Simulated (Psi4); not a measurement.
# SCAN/heavy-aug-cc-pVDZ run of GeHCl3 (SMILES [Cl][GeH]([Cl])[Cl])

What is the vertical singlet–triplet gap of GeHCl3 at SCAN/heavy-aug-cc-pVDZ? Input form: a Python script.

The calculation is run with Psi4 1.11.

2 further runs of the same task are left out: 1 that didn't finish, 1 set aside as unsound or not needed. Runs told in other sessions of the task aren't counted.

**1. The molecule**

GeHCl3: 5 atoms, total charge 0, spin state singlet. As SMILES, `[Cl][GeH]([Cl])[Cl]`. Geometry: relaxed at PBE0-D4/def2-TZVP.

Bond lengths: Cl1–Ge2 2.126 Å, Ge2–Cl3 2.126 Å, Ge2–Cl4 2.126 Å, Ge2–H5 1.525 Å. Angles: Cl1–Ge2–Cl3 108.5°, Cl1–Ge2–Cl4 108.5°, Cl3–Ge2–Cl4 108.5°, Cl1–Ge2–H5 110.4°, Cl3–Ge2–H5 110.5°, Cl4–Ge2–H5 110.5°.

**2. A single-point energy at SCAN/heavy-aug-cc-pVDZ**

File cl3geh.py:

```python
import psi4

psi4.set_memory('1600 MB')
psi4.set_num_threads(1)
psi4.core.set_output_file('psi4.out', False)

molecule = psi4.geometry("""
0 1
Cl    -1.177700    -0.012800     1.700700
Ge     0.102400     0.090600     0.006200
Cl     1.117900    -1.767600    -0.185300
Cl    -1.095100     0.385600    -1.725800
H      1.102600     1.230700     0.163000
symmetry c1
""")

psi4.set_options({
    'basis': 'heavy-aug-cc-pVDZ',
    'puream': True,
    'scf_type': 'pk',
    'dft_radial_points': 99,
    'dft_spherical_points': 590,
})

energy_value = psi4.energy("scan")
print(f'total energy {energy_value:.8f} hartree = {energy_value * 27.211386:.5f} eV')
for k, v in sorted(psi4.core.scalar_variables().items()):
    print(f'{k:45s} {v:18.10f}')
```

Run with:

```bash
$ python cl3geh.py
```

psi4.out:

```text
[...]
  Running in c1 symmetry.
[...]
  Nuclear repulsion =  559.185580250140447
[...]
  Multiplicity = 1
[...]
  Nalpha       = 42
  Nbeta        = 42
[...]
    Number of basis functions: 122
[...]
   @RKS iter   1: -3457.90245046036080   -2.51769e+00   1.00777e-02 ADIIS/DIIS
[...]
   @RKS iter   9: -3458.59365770120894   -9.27412e-09   7.59852e-08 DIIS
[...]
    Orbital Energies [Eh]
    ---------------------
    Doubly Occupied:
       1A   -398.410132     2A   -101.263000     3A   -101.262994
       4A   -101.262956     5A    -49.767948     6A    -44.248848
       7A    -44.248846     8A    -44.247368     9A     -9.392919
      10A     -9.392910    11A     -9.392876    12A     -7.138164
      13A     -7.138155    14A     -7.138123    15A     -7.130787
      16A     -7.130782    17A     -7.130747    18A     -7.130715
      19A     -7.130706    20A     -7.130672    21A     -6.287243
      22A     -4.435632    23A     -4.435629    24A     -4.431018
      25A     -1.242760    26A     -1.242759    27A     -1.238435
      28A     -1.237752    29A     -1.237748    30A     -0.835125
      31A     -0.798885    32A     -0.798866    33A     -0.547277
      34A     -0.407993    35A     -0.406427    36A     -0.406397
[...]
  @RKS Final Energy: -3458.59365770120894
   => Energetics <=
    Nuclear Repulsion Energy =            559.1855802501404469
    One-Electron Energy =               -5914.9858284488836944
    Two-Electron Energy =                2061.7077491188888416
    DFT Exchange-Correlation Energy =    -164.5011586213546764
    Empirical Dispersion Energy =           0.0000000000000000
    VV10 Nonlocal Energy =                  0.0000000000000000
    Total Energy =                      -3458.5936577012089401
[...]
 Multipole Moments:
 ------------------------------------------------------------------------------------
     Multipole            Electronic (a.u.)      Nuclear  (a.u.)        Total (a.u.)
 ------------------------------------------------------------------------------------
 L = 1.  Multiply by 2.5417464519 to convert [e a0] to [Debye]
 Dipole X            :          1.2221889           -0.8405712            0.3816177
 Dipole Y            :          1.3927430           -0.9581349            0.4346081
 Dipole Z            :          0.1915224           -0.1315090            0.0600134
 Magnitude           :                                                    0.5814790
[...]
```

Standard output:

```text
total energy -3458.59365770 hartree = -94113.12704 eV
CURRENT ENERGY                                  -3458.5936577012
CURRENT REFERENCE ENERGY                        -3458.5936577012
DD SOLVATION ENERGY                                 0.0000000000
DFT FUNCTIONAL TOTAL ENERGY                     -3458.5936577012
DFT TOTAL ENERGY                                -3458.5936577012
DFT VV10 ENERGY                                     0.0000000000
DFT XC ENERGY                                    -164.5011586214
GRID ELECTRONS ALPHA                               41.9999999040
GRID ELECTRONS BETA                                41.9999999040
GRID ELECTRONS TOTAL                               83.9999998080
NUCLEAR REPULSION ENERGY                          559.1855802501
ONE-ELECTRON ENERGY                             -5914.9858284489
PCM POLARIZATION ENERGY                             0.0000000000
PE ENERGY                                           0.0000000000
SCF ITERATION ENERGY                            -3458.5936577012
SCF ITERATIONS                                      9.0000000000
SCF TOTAL ENERGY                                -3458.5936577012
TWO-ELECTRON ENERGY                              2061.7077491189
XC GRID RADIAL POINTS                              99.0000000000
XC GRID SPHERICAL POINTS                          590.0000000000
XC GRID TOTAL POINTS                           282367.0000000000
```

It took 1.8 min on 1 thread of Intel Xeon Platinum 8223CL at 3.00GHz (Skylake/Cascade Lake), shared host; peak memory 0.98 GiB.

**3. The triplet**

File job.py:

```python
import psi4

psi4.set_memory(1600000000)
psi4.set_num_threads(1)
psi4.core.set_output_file('psi4.out', False)

m = psi4.geometry("""
0 3
Cl    -1.177700    -0.012800     1.700700
Ge     0.102400     0.090600     0.006200
Cl     1.117900    -1.767600    -0.185300
Cl    -1.095100     0.385600    -1.725800
H      1.102600     1.230700     0.163000
units angstrom
symmetry c1
""")

options = {'basis': 'heavy-aug-cc-pVDZ', 'reference': 'uks', 'puream': True, 'scf_type': 'pk', 'dft_radial_points': 99, 'dft_spherical_points': 590, 'maxiter': 100}
psi4.set_options(options)

energy_value, wavefunction = psi4.energy('scan', molecule=m, return_wfn=True)
print('E =', round(energy_value, 9))
for k, v in sorted(psi4.core.scalar_variables().items()):
    print(f'{k:45s} {v:18.10f}')
```

Run with:

```bash
$ python job.py
```

psi4.out:

```text
[...]
  Running in c1 symmetry.
[...]
  Nuclear repulsion =  559.185580250140447
[...]
  Multiplicity = 3
[...]
  Nalpha       = 43
  Nbeta        = 41
[...]
    Number of basis functions: 122
[...]
   @UKS iter   1: -3457.61040936341078   -2.22565e+00   1.04174e-02 DIIS/ADIIS
[...]
   @UKS iter  23: -3458.38070833926486    5.62045e-08   8.82821e-07 DIIS
[...]
   @S^2 Observed:                2.005686317E+00
[...]
    Orbital Energies [Eh]
    ---------------------
    Alpha Occupied:
       1A   -398.367494     2A   -101.271873     3A   -101.271861
       4A   -101.271840     5A    -49.728915     6A    -44.209753
       7A    -44.209752     8A    -44.209408     9A     -9.401773
      10A     -9.401757    11A     -9.401736    12A     -7.147662
      13A     -7.147648    14A     -7.147628    15A     -7.142045
      16A     -7.142027    17A     -7.142005    18A     -7.138559
      19A     -7.138547    20A     -7.138525    21A     -6.247176
      22A     -4.395283    23A     -4.395280    24A     -4.393747
      25A     -1.206657    26A     -1.206651    27A     -1.205493
      28A     -1.202825    29A     -1.202819    30A     -0.845485
      31A     -0.812192    32A     -0.812177    33A     -0.563681
      34A     -0.427287    35A     -0.414126    36A     -0.414118
[...]
  @UKS Final Energy: -3458.38070833926486
   => Energetics <=
    Nuclear Repulsion Energy =            559.1855802501404469
    One-Electron Energy =               -5915.5429797616898213
    Two-Electron Energy =                2062.4679908017915295
    DFT Exchange-Correlation Energy =    -164.4912996295072105
    Empirical Dispersion Energy =           0.0000000000000000
    VV10 Nonlocal Energy =                  0.0000000000000000
    Total Energy =                      -3458.3807083392648565
  UHF NO Occupations:
  HONO-2 :   41  A 1.9982596
  HONO-1 :   42  A 1.0000000
[...]
 Multipole Moments:
 ------------------------------------------------------------------------------------
     Multipole            Electronic (a.u.)      Nuclear  (a.u.)        Total (a.u.)
 ------------------------------------------------------------------------------------
 L = 1.  Multiply by 2.5417464519 to convert [e a0] to [Debye]
 Dipole X            :          1.0511841           -0.8405712            0.2106129
 Dipole Y            :          1.1978832           -0.9581349            0.2397482
 Dipole Z            :          0.1644478           -0.1315090            0.0329388
 Magnitude           :                                                    0.3208146
[...]
```

On the terminal:

```text
E = -3458.380708339
CURRENT ENERGY                                  -3458.3807083393
CURRENT REFERENCE ENERGY                        -3458.3807083393
DD SOLVATION ENERGY                                 0.0000000000
DFT FUNCTIONAL TOTAL ENERGY                     -3458.3807083393
DFT TOTAL ENERGY                                -3458.3807083393
DFT VV10 ENERGY                                     0.0000000000
DFT XC ENERGY                                    -164.4912996295
GRID ELECTRONS ALPHA                               43.0000005202
GRID ELECTRONS BETA                                40.9999999144
GRID ELECTRONS TOTAL                               84.0000004347
NUCLEAR REPULSION ENERGY                          559.1855802501
ONE-ELECTRON ENERGY                             -5915.5429797617
PCM POLARIZATION ENERGY                             0.0000000000
PE ENERGY                                           0.0000000000
SCF ITERATION ENERGY                            -3458.3807083393
SCF ITERATIONS                                     23.0000000000
SCF TOTAL ENERGY                                -3458.3807083393
TWO-ELECTRON ENERGY                              2062.4679908018
XC GRID RADIAL POINTS                              99.0000000000
XC GRID SPHERICAL POINTS                          590.0000000000
XC GRID TOTAL POINTS                           282367.0000000000
```

Wall time 3.2 min (1 thread of Intel Xeon Platinum 8223CL at 3.00GHz (Skylake/Cascade Lake), shared host); peak memory 0.98 GiB.

**4. Summary of results**

At SCAN/heavy-aug-cc-pVDZ:

| quantity | value |
| --- | --- |
| singlet: total energy | -3458.59366 Eh |
| singlet: dipole moment | 1.48 D |
| singlet: HOMO energy | -8.37 eV |
| singlet: LUMO energy | -2.38 eV |
| singlet: HOMO–LUMO gap | 5.98 eV |
| triplet: total energy | -3458.38071 Eh |
| triplet: dipole moment | 0.82 D |
| triplet: HOMO energy (highest over α and β) | -2.96 eV |
| triplet: ⟨S²⟩ | 2.006 |
| vertical energy of the triplet above the singlet | 5.795 eV |

At this shape the triplet lies 5.79 eV (134 kcal/mol) above the singlet.
